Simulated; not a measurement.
# Zr3Ir: one candidate structure, part 2 of 2

Aim: relax Zr3Ir from this start, BiF3 (D0_3) type (Fm-3m, No. 225), and see where it ends.

DFT PBE, scalar-relativistic, plane waves, PAW. The steps go on from the part before.

## (4) The relaxation

input.yaml reads:

```yaml
crystal:
  lattice:
    - [0.0, 3.3893848095, 3.3893848095]
    - [3.3893848095, 0.0, 3.3893848095]
    - [3.3893848095, 3.3893848095, 0.0]
  atoms:
    - { symbol: Zr, position: [0.5, 0.5, 0.5] }
    - { symbol: Zr, position: [0.25, 0.25, 0.25] }
    - { symbol: Zr, position: [0.75, 0.75, 0.75] }
    - { symbol: Ir, position: [0.0, 0.0, 0.0] }
basis:
  ecutwfc: 420
kpoints:
  mp_grid: { grid: [12, 12, 12] }
hamiltonian:
  xc: pbe
scf:
  occupations: { method: gaussian, width: 0.1 }
output:
  forces: true
  stress: true
  eigenvalues: true
relax:
  adjacent_minimum: "off"
  f_tol: 0.01
  max_steps: 80
  cell: { stress_tol: 0.05 }
```

Started as:

```bash
$ dft run input.yaml --threads 1 --pin off --max-ram 2560MiB --backend cpu --events-out ev --progress --plain --runs-dir out
```

What it wrote:

```text
Warning: RAYON_NUM_THREADS=1 ignored (pool sized by the plan → 1); use --threads N
Engine: dft, aarch64-unknown-linux-gnu
Pseudopotentials: kind: paw
Pseudopotential: Zr, paw, valence charge 12, recommended cutoff 420 eV (normal), Zr.paw
Pseudopotential: Ir, paw, valence charge 17, recommended cutoff 420 eV (normal), Ir.paw
Functional definition: PBE
  parameter kappa = 0.804
  parameter beta = 0.06672455060314922
  exchange = pbe_x(kappa = kappa, mu = beta*pi^2/3)
  correlation = pbe_c(beta = beta)
Crystal: 4 atoms, lattice volume = 77.874 Å³
Basis set: ecut = 420 eV, 1471 PW (Γ), exchange–correlation on 72×72×72 points (8 copies of the dense FFT grid, shifted against one another)
Bands: 32, of which v1, the nominal top of the filled ones, is band 27 counted from 1 (26 counted from 0)
Symmetry: 48 space group operations
Space group: Fm-3m (ITA 225), of the structure as read, at distance tolerance 4.3e-5 Å
k-points: 72 of 1728
Non-local potential: Zr, projectors of the file, l = 0: 3, l = 1: 2, l = 2: 2, l = 3: 2
Non-local potential: Ir, projectors of the file, l = 0: 3, l = 1: 2, l = 2: 2, l = 3: 1
PAW form: soft (Blöchl's): semilocal exchange-correlation on the pseudo side does not see the compensation charge
PAW one-centre angular grid: Zr, 590 points (default); XC on 64 Gauss nodes
PAW one-centre angular grid: Ir, 590 points (default); XC on 64 Gauss nodes
Initial density: superposition of atomic densities (neutral atoms: chi_scale 0, normalization atom), corrected by the library's trained network
Initial wavefunctions: pseudopotential atomic-orbital guess
Functional: x = pbe(κ = 0.804, μ = 0.2195149727645171), c = pbe(β = 0.06672455060314922)
SCF iter   1: F=—  HF=-24488.280741 eV  |F-HF|=—  |Δ(HF+E_count)|=         —  Δρ=4.55e-3  dr2=3.92e-2  ethr=1.77e-3  ⟨swp⟩=3.7  Hψ=7332  notcnv=0
preconditioner: auto → Kerker (q_TF=auto, 2.559 Å⁻¹)  [metal: Δε(μ)=0.004 eV  Ē_g=3.849 eV  σ=0.100 eV  W_gap=0.02  n_scr=14 (ndim 8)  ℏωp=19.3 eV  f_vac=0.000  D(μ)=4.88/eV (n_scr^D=58)]
SCF iter   2: F=—  HF=-24488.277618 eV  |F-HF|=—  |Δ(HF+E_count)|=   3.12e-3  Δρ=2.28e-3  dr2=9.75e-3  ethr=7.39e-5  ⟨swp⟩=1.0  Hψ=2880  notcnv=0
SCF iter   3: F=—  HF=-24488.276215 eV  |F-HF|=—  |Δ(HF+E_count)|=   1.40e-3  Δρ=3.59e-4  dr2=1.22e-4  ethr=1.84e-5  ⟨swp⟩=2.0  Hψ=2905  notcnv=0
SCF iter   4: F=—  HF=-24488.276207 eV  |F-HF|=—  |Δ(HF+E_count)|=   8.16e-6  Δρ=7.22e-5  dr2=5.02e-6  ethr=2.30e-7  ⟨swp⟩=2.0  Hψ=3047  notcnv=0
SCF iter   5: F=—  HF=-24488.276211 eV  |F-HF|=—  |Δ(HF+E_count)|=   3.52e-6  Δρ=1.61e-5  dr2=1.62e-7  ethr=9.48e-9  ⟨swp⟩=2.0  Hψ=2953  notcnv=0
SCF iter   6: F=-24488.276211 eV  HF=-24488.276211 eV  |F-HF|=2.10e-9  |Δ(HF+E_count)|=   2.47e-8  Δρ=2.80e-6  dr2=5.95e-9  ethr=1.89e-10  ⟨swp⟩=5.8  Hψ=7584  notcnv=0
SCF 1 converged in 6 iterations: F = -24488.276211 eV  dr2 = 5.95e-9
relax step   1: F+E_penalty+E_count = -24488.27621053 eV  Δ(F+E_penalty+E_count) = +0.000e0 eV  max|allowed force component| = 1.388e-17 eV/Å  Δτ_max = 0.0000 Å  P = -0.129 GPa  Ω = 77.874 Å³  (6 SCF iters, dr2 threshold 1.00e-7 eV, accepted)
Crystal: 4 atoms, lattice volume = 77.639 Å³
Initial density: handed on by an earlier stage of this run
Initial wavefunctions: those handed on with the density
iter 1 solved again at ethr=1.59e-6 eV; its pass at ethr=3.10e-3 eV (dr2=8.45e-4 eV) is discarded
SCF iter   1: F=—  HF=-24488.276236 eV  |F-HF|=—  |Δ(HF+E_count)|=         —  Δρ=6.69e-4  dr2=8.57e-4  ethr=1.59e-6  ⟨swp⟩=1.0  Hψ=9006  notcnv=0
preconditioner: auto → Kerker (q_TF=auto, 2.560 Å⁻¹)  [metal: Δε(μ)=0.008 eV  Ē_g=3.851 eV  σ=0.100 eV  W_gap=0.04  n_scr=14 (ndim 8)  ℏωp=19.3 eV  f_vac=0.000  D(μ)=4.91/eV (n_scr^D=58)]
SCF iter   2: F=—  HF=-24488.276159 eV  |F-HF|=—  |Δ(HF+E_count)|=   7.71e-5  Δρ=3.00e-4  dr2=1.85e-4  ethr=1.59e-6  ⟨swp⟩=1.0  Hψ=2307  notcnv=0
SCF iter   3: F=—  HF=-24488.276138 eV  |F-HF|=—  |Δ(HF+E_count)|=   2.12e-5  Δρ=4.09e-5  dr2=1.42e-6  ethr=3.48e-7  ⟨swp⟩=2.0  Hψ=2467  notcnv=0
SCF iter   4: F=—  HF=-24488.276143 eV  |F-HF|=—  |Δ(HF+E_count)|=   5.59e-6  Δρ=8.01e-6  dr2=6.28e-8  ethr=2.68e-9  ⟨swp⟩=2.0  Hψ=4133  notcnv=0
iter 5 did not close the SCF: its close was put off for the readings that it lacked (scf_convergence_deferred on its scf_iter line)
SCF iter   5: F=-24488.276143 eV  HF=-24488.276143 eV  |F-HF|=1.02e-9  |Δ(HF+E_count)|=   3.87e-9  Δρ=1.74e-6  dr2=1.96e-9  ethr=1.19e-10  ⟨swp⟩=2.0  Hψ=3637  notcnv=0
SCF iter   6: F=-24488.276143 eV  HF=-24488.276143 eV  |F-HF|=3.64e-12  |Δ(HF+E_count)|=  2.44e-10  Δρ=2.40e-7  dr2=3.39e-11  ethr=3.70e-12  ⟨swp⟩=1.3  Hψ=6695  notcnv=0
SCF 2 converged in 6 iterations: F = -24488.276143 eV  dr2 = 3.39e-11
relax step   2: F+E_penalty+E_count = -24488.27614334 eV  Δ(F+E_penalty+E_count) = +6.720e-5 eV  max|allowed force component| = 1.399e-16 eV/Å  Δτ_max = 0.0000 Å  P = +0.292 GPa  Ω = 77.639 Å³  energy of the carried Pulay correction = +5.170e-5 eV  (6 SCF iters, dr2 threshold 4.18e-8 eV, rejected (line search))
Crystal: 4 atoms, lattice volume = 77.802 Å³
iter 1 solved again at ethr=7.60e-7 eV; its pass at ethr=3.10e-3 eV (dr2=4.03e-4 eV) is discarded
SCF iter   1: F=—  HF=-24488.276304 eV  |F-HF|=—  |Δ(HF+E_count)|=         —  Δρ=4.64e-4  dr2=4.13e-4  ethr=7.60e-7  ⟨swp⟩=1.0  Hψ=9017  notcnv=0
preconditioner: auto → Kerker (q_TF=auto, 2.559 Å⁻¹)  [metal: Δε(μ)=0.017 eV  Ē_g=3.848 eV  σ=0.100 eV  W_gap=0.10  n_scr=14 (ndim 8)  ℏωp=19.3 eV  f_vac=0.000  D(μ)=4.92/eV (n_scr^D=58)]
SCF iter   2: F=—  HF=-24488.276267 eV  |F-HF|=—  |Δ(HF+E_count)|=   3.72e-5  Δρ=2.07e-4  dr2=8.87e-5  ethr=7.60e-7  ⟨swp⟩=1.0  Hψ=2307  notcnv=0
SCF iter   3: F=—  HF=-24488.276256 eV  |F-HF|=—  |Δ(HF+E_count)|=   1.11e-5  Δρ=2.83e-5  dr2=6.77e-7  ethr=1.67e-7  ⟨swp⟩=2.0  Hψ=2470  notcnv=0
SCF iter   4: F=—  HF=-24488.276256 eV  |F-HF|=—  |Δ(HF+E_count)|=   3.32e-8  Δρ=5.60e-6  dr2=3.23e-8  ethr=1.28e-9  ⟨swp⟩=2.1  Hψ=4135  notcnv=0
SCF iter   5: F=—  HF=-24488.276256 eV  |F-HF|=—  |Δ(HF+E_count)|=   2.00e-9  Δρ=1.23e-6  dr2=1.00e-9  ethr=6.09e-11  ⟨swp⟩=2.2  Hψ=2967  notcnv=0
SCF iter   6: F=-24488.276256 eV  HF=-24488.276256 eV  |F-HF|=3.64e-12  |Δ(HF+E_count)|=  1.16e-10  Δρ=1.66e-7  dr2=1.60e-11  ethr=1.00e-12  ⟨swp⟩=4.1  Hψ=8283  notcnv=0
SCF 3 converged in 6 iterations: F = -24488.276256 eV  dr2 = 1.60e-11
relax step   3: F+E_penalty+E_count = -24488.27625559 eV  Δ(F+E_penalty+E_count) = -4.506e-5 eV  max|allowed force component| = 1.099e-16 eV/Å  Δτ_max = 0.0000 Å  P = -0.000 GPa  Ω = 77.802 Å³  energy of the carried Pulay correction = +1.586e-5 eV  (6 SCF iters, accepted)
Initial wavefunctions: pseudopotential atomic-orbital guess (no wavefunctions were taken with the density)
iter 1 solved again at ethr=2.02e-8 eV; its pass at ethr=3.10e-3 eV (dr2=1.07e-5 eV) is discarded
SCF iter   1: F=—  HF=-24488.276237 eV  |F-HF|=—  |Δ(HF+E_count)|=         —  Δρ=2.10e-6  dr2=5.42e-10  ethr=2.02e-8  ⟨swp⟩=3.1  Hψ=14289  notcnv=0
eigensolver tolerance schedule: the retry pair's looser diagonalisation over-reported the residual by 19762.99 of it (diagonalisation noise at 0.15 of the residual, at the tolerance the schedule requests for it); recorded, not acted on — ethr = c·dr2/N_el stays at c = 1.0e-1
preconditioner: auto → Kerker (q_TF=auto, 2.559 Å⁻¹)  [metal: Δε(μ)=0.005 eV  Ē_g=3.846 eV  σ=0.100 eV  W_gap=0.03  n_scr=14 (ndim 8)  ℏωp=19.3 eV  f_vac=0.000  D(μ)=4.92/eV (n_scr^D=58)]
SCF iter   2: F=—  HF=-24488.276235 eV  |F-HF|=—  |Δ(HF+E_count)|=   1.98e-6  Δρ=1.09e-6  dr2=1.48e-10  ethr=1.02e-12  ⟨swp⟩=3.0  Hψ=5025  notcnv=0
iter 3 did not close the SCF: its close was put off for the readings that it lacked (scf_convergence_deferred on its scf_iter line)
SCF iter   3: F=-24488.276235 eV  HF=-24488.276235 eV  |F-HF|=7.28e-12  |Δ(HF+E_count)|=  9.46e-11  Δρ=1.67e-7  dr2=1.32e-11  ethr=1.00e-12  ⟨swp⟩=2.0  Hψ=2376  notcnv=0
iter 4 did not close the SCF: its close was put off for the readings that it lacked (scf_convergence_deferred on its scf_iter line)
SCF iter   4: F=-24488.276235 eV  HF=-24488.276235 eV  |F-HF|=3.64e-12  |Δ(HF+E_count)|=  7.28e-12  Δρ=4.71e-8  dr2=1.55e-12  ethr=1.00e-12  ⟨swp⟩=1.0  Hψ=2304  notcnv=0
iter 5 did not close the SCF: its close was put off for the readings that it lacked (scf_convergence_deferred on its scf_iter line)
SCF iter   5: F=-24488.276235 eV  HF=-24488.276235 eV  |F-HF|=3.64e-12  |Δ(HF+E_count)|=  7.28e-12  Δρ=6.39e-9  dr2=2.21e-14  ethr=1.00e-12  ⟨swp⟩=1.0  Hψ=2304  notcnv=0
iter 6 did not close the SCF: its close was put off for the readings that it lacked (scf_convergence_deferred on its scf_iter line)
SCF iter   6: F=-24488.276235 eV  HF=-24488.276235 eV  |F-HF|=7.28e-12  |Δ(HF+E_count)|=  1.46e-11  Δρ=1.46e-9  dr2=2.03e-15  ethr=1.00e-12  ⟨swp⟩=1.0  Hψ=2304  notcnv=0
SCF iter   7: F=-24488.276235 eV  HF=-24488.276235 eV  |F-HF|=7.28e-12  |Δ(HF+E_count)|=  1.09e-11  Δρ=2.16e-10  dr2=3.03e-17  ethr=1.00e-12  ⟨swp⟩=1.0  Hψ=4896  notcnv=0
SCF 4 converged in 7 iterations: F = -24488.276235 eV  dr2 = 3.03e-17
relax step   4: F+E_penalty+E_count = -24488.27623474 eV  Δ(F+E_penalty+E_count) = +2.085e-5 eV  max|allowed force component| = 1.365e-16 eV/Å  Δτ_max = 0.0000 Å  P = -0.000 GPa  Ω = 77.802 Å³  stress off target by 2.16e-4 GPa  SCF on the basis re-selected at this cell (its energy is not comparable with the rows above)  (7 SCF iters)
basis re-selected at this cell: Δ(F+E_penalty+E_count) = +2.085e-5 eV, ΔP = +0.000 GPa vs the last step (what re-selecting the basis moved, of the pressure what is left beyond the Pulay correction that the steps carried, after the strain that the cell walked since its last selection, with what the two solves' SCF thresholds leave and, on support functions, any second-order correction that the steps lacked; it is no measure of the basis error at this ecutwfc). This SCF's stress stands 2.16e-4 GPa from its target on what of the cell is left free (relax.cell.stress_tol is 5.00e-2 GPa) and its largest allowed force component is 1.36e-16 eV/Å (relax.f_tol is 1.00e-2 eV/Å): within both
SCF converged after 7 iterations
Free energy (F): -24488.276235 eV
Harris-Foulkes:  -24488.276235 eV  (|F-HF|=7.28e-12)
Internal energy: -24488.251632 eV  (E = F + TS)
E sigma→0 (E₀):  -24488.263933 eV
Entropy (-TS):   -0.024603 eV (-6.151 meV/atom)
Fermi energy:    17.004071 eV
--- Per-component energies (eV) ---
  E_band       = -388.914583
  E_kinetic    = 1624.890659
  E_local      = -3187.190723  (includes V_loc(G=0)·N_el)
  E_nonlocal   = 314.601659
  E_hartree    = 1103.784434
  E_xc         = -754.574958
  E_vxc        = -875.142769  (∫ρ·V_xc dr)
  E_paw        = -18085.853534  (= ΣΔE_a)
  E_vpaw       = -473.642413  (= ΣTr[D̂ρ^β])
  E_aug_tail   = 0.000138  (compensation charges beyond the density's cutoff)
  E_ewald      = -5503.909306
  E_smearing   = -0.024603  (= −TS)
  E_closure    = 0.000000  (closes the sum)
  Σ components = -24488.276235   (vs F -24488.276235, Δ=0.00e0)
--- Forces (eV/Å), atoms counted from 1 ---
  atom   1  Zr     0.00000000     0.00000000     0.00000000
  atom   2  Zr     0.00000000     0.00000000     0.00000000
  atom   3  Zr    -0.00000000    -0.00000000    -0.00000000
  atom   4  Ir    -0.00000000     0.00000000    -0.00000000
  max |Σ_I F_I| component: 5.55e-17 eV/Å
--- Stress (GPa, compression-positive) ---
       -0.000216      -0.000000      -0.000000
       -0.000000      -0.000216      -0.000000
       -0.000000      -0.000000      -0.000216
  P = ⅓ Tr σ = -0.0002 GPa (-0.002 kbar)
--- Band table (eV; the first three rows and the last of 72) ---
  k-point 0: bands = ["-75.0094", "-31.8376", "-31.8376", "-31.8376", "-31.4321", "-31.2543", "-31.0065", "-9.6585", "-9.6585", "-9.6585", "-9.5402", "-9.5402", "-9.5402", "-8.8792", "-8.8792", "-8.8792", "10.4375", "12.9377", "12.9377", "14.4098", "14.4098", "14.4098", "15.8989", "15.8989", "15.8989", "17.4742", "17.4742", "17.4742", "17.8997", "17.8997", "21.5004", "21.5004"]
  k-point 1: bands = ["-75.0094", "-31.8394", "-31.8376", "-31.8376", "-31.4255", "-31.2555", "-31.0102", "-9.7015", "-9.6803", "-9.6803", "-9.5201", "-9.5201", "-9.4819", "-8.8956", "-8.8772", "-8.8772", "10.5382", "12.9993", "12.9993", "14.3319", "14.3959", "14.3959", "15.8311", "15.8797", "15.8797", "17.4288", "17.4288", "17.5331", "17.9464", "17.9464", "21.4478", "21.4478"]
  k-point 2: bands = ["-75.0094", "-31.8440", "-31.8377", "-31.8377", "-31.4074", "-31.2590", "-31.0208", "-9.7508", "-9.7218", "-9.7218", "-9.4833", "-9.4833", "-9.3957", "-8.9349", "-8.8715", "-8.8715", "10.8280", "13.1775", "13.1775", "14.1506", "14.3625", "14.3625", "15.6527", "15.8289", "15.8289", "17.2585", "17.2585", "17.6551", "18.1131", "18.1131", "20.4440", "21.2261"]
  k-point 71: bands = ["-75.0094", "-31.8508", "-31.8508", "-31.8383", "-31.2785", "-31.2785", "-31.1126", "-10.0193", "-9.7499", "-9.7499", "-9.5725", "-9.2297", "-9.2289", "-8.9202", "-8.9202", "-8.8239", "12.7041", "13.4560", "13.4937", "13.4937", "14.3958", "14.6095", "15.5243", "15.5243", "16.6599", "16.8083", "17.0298", "17.0298", "17.7197", "18.8226", "18.8226", "19.6517"]
--- Relaxed structure (3 steps of the walk, 2 accepted, 1 SCFs on fresh bases) ---
  F+E_penalty+E_count = -24488.27623474 eV   max|allowed force component| = 1.365e-16 eV/Å   (the final SCF, on the basis selected at the relaxed cell)
  cell:  # Å, volume = 77.8019 Å³
    - [1.2738430082238974e-35, 3.388338009864368, 3.388338009864368]
    - [3.388338009864368, 5.095372032895589e-35, 3.388338009864368]
    - [3.388338009864368, 3.388338009864368, 1.2738430082238974e-35]
  atoms:
    - { symbol: Zr, position: [0.5, 0.5, 0.5] }
    - { symbol: Zr, position: [0.25, 0.25, 0.25] }
    - { symbol: Zr, position: [0.7499999999999999, 0.7499999999999999, 0.7499999999999999] }
    - { symbol: Ir, position: [-9.29814857764545e-36, 3.522498907880852e-36, 5.0600517623217874e-36] }
```

Wall time 48 s (1 thread of Arm Neoverse V1, shared host); peak memory 0.46 GiB.

Step by step:

```csv
step,E - E(step 1) (eV/cell),largest force component (eV/Å),pressure (GPa),volume (Å³)
1,0.0000,0.0000,-0.13,77.87
2,0.0001,0.0000,0.29,77.64
3,0.0000,0.0000,0.00,77.80
4,0.0000,0.0000,0.00,77.80
```

Step 1 is the start. Step 4 repeats the geometry before it on a plane-wave basis chosen anew for that cell, so its energy need not be comparable with the rows above. Step 2 was tried and not accepted.

Lengths and angles in the start's conventional setting:

|  | before | after | change |
| --- | --- | --- | --- |
| a (Å) | 6.779 | 6.777 | 0.0 % |
| b (Å) | 6.779 | 6.777 | 0.0 % |
| c (Å) | 6.779 | 6.777 | 0.0 % |
| volume (Å³/atom) | 19.47 | 19.45 | -0.1 % |
| shortest distance (Å) | 2.935 | 2.934 | 0.0 % |
| space group (0.01 Å) | Fm-3m | Fm-3m | same |

Forces and stress were held to the start's 48 operations: a distortion of lower symmetry was not tested.

## (5) Changing settings: dispersion d4, n_extra_bands 32

input.yaml reads:

```yaml
crystal:
  lattice:
    - [0.0, 3.3883380099, 3.3883380099]
    - [3.3883380099, 0.0, 3.3883380099]
    - [3.3883380099, 3.3883380099, 0.0]
  atoms:
    - { symbol: Zr, position: [0.5, 0.5, 0.5] }
    - { symbol: Zr, position: [0.25, 0.25, 0.25] }
    - { symbol: Zr, position: [0.75, 0.75, 0.75] }
    - { symbol: Ir, position: [0.0, 0.0, 0.0] }
basis:
  ecutwfc: 420
kpoints:
  mp_grid: { grid: [12, 12, 12] }
hamiltonian:
  xc: pbe
  dispersion: d4
scf:
  occupations: { method: gaussian, width: 0.1 }
  n_extra_bands: 32
output:
  forces: true
  eigenvalues: true
  stress: true
```

Started as:

```bash
$ dft run input.yaml --threads 1 --pin off --max-ram 2560MiB --backend cpu --events-out ev --progress --plain --runs-dir out
```

What it wrote, shortened:

```text
Warning: RAYON_NUM_THREADS=1 ignored (pool sized by the plan → 1); use --threads N
scf.n_extra_bands = 32 over 27 filled bands (N_el = 53.0): the run solves 59 bands
[...]
[... 4 set-up lines as earlier in the session ...]
[...]
Crystal: 4 atoms, lattice volume = 77.802 Å³
Basis set: ecut = 420 eV, 1471 PW (Γ), exchange–correlation on 72×72×72 points (8 copies of the dense FFT grid, shifted against one another)
Bands: 59, of which v1, the nominal top of the filled ones, is band 27 counted from 1 (26 counted from 0)
[... 2 set-up lines as earlier in the session ...]
k-points: 72 of 1728
[...]
SCF iter   1: F=—  HF=-24489.695036 eV  |F-HF|=—  |Δ(HF+E_count)|=         —  Δρ=4.56e-3  dr2=3.93e-2  ethr=1.77e-3  ⟨swp⟩=4.5  Hψ=15516  notcnv=0  defer=722
[...]
SCF iter   6: F=-24489.689940 eV  HF=-24489.689940 eV  |F-HF|=5.45e-9  |Δ(HF+E_count)|=   6.44e-9  Δρ=3.00e-6  dr2=1.01e-8  ethr=1.89e-10  ⟨swp⟩=10.9  Hψ=22298  notcnv=0
[...]
SCF converged after 6 iterations
Free energy (F): -24489.689940 eV
[...]
E sigma→0 (E₀):  -24489.677639 eV
Entropy (-TS):   -0.024603 eV (-6.151 meV/atom)
Fermi energy:    17.004058 eV
[...]
--- Forces (eV/Å), atoms counted from 1 ---
  atom   1  Zr     0.00000000     0.00000000     0.00000000
  atom   2  Zr    -0.00000000     0.00000000    -0.00000000
  atom   3  Zr     0.00000000     0.00000000     0.00000000
  atom   4  Ir    -0.00000000     0.00000000    -0.00000000
[...]
--- Stress (GPa, compression-positive) ---
       -3.060760       0.000000      -0.000000
        0.000000      -3.060760       0.000000
        0.000000      -0.000000      -3.060760
  P = ⅓ Tr σ = -3.0608 GPa (-30.608 kbar)
--- Band table (eV; the first three rows and the last of 72) ---
[...]
```

It took 20 s on 1 thread of Arm Neoverse V1, shared host; peak memory 0.52 GiB.

| run | ending | energy change | pressure (GPa) | gap (eV) | force (eV/Å) | cycles | time |
| --- | --- | --- | --- | --- | --- | --- | --- |
| step 4 | converged | 0 | 0.0 | 0.00 | 0.00 | - | 48 s |
| variant | converged | -353.4 meV/atom (offset of the dispersion model) | -3.1 | 0.00 | 0.00 | 6 | 20 s |

Changing the dispersion term and band count moves the energy by -353.4 meV/atom, and the pressure goes from 0.0 to -3.1 GPa. The dispersion term adds attraction between atoms and pulls the pressure down.

## (6) Results

This closing draws on all 2 parts. Changes of volume or cell count from the first structure of part 1.

Formation energies count from the elements, computed with the same settings in runs not shown here.

| quantity | value |
| --- | --- |
| cell (conventional) | a = 6.777 Å, b = 6.777 Å, c = 6.777 Å, α = 90.00°, β = 90.00°, γ = 90.00° |
| space group | Fm-3m (No. 225) |
| volume | 19.45 Å³/atom |
| gap on the mesh | none (metal) |
| formation energy from the elements | -0.361 eV/atom |

**Reading.** The space group stayed Fm-3m, and from the first guess the volume went from 22.03 to 19.45 Å³/atom. With -0.36 eV/atom it lies under the elements, which doesn't yet make it stable against other compounds of them. The runs treat Ir without spin-orbit coupling.
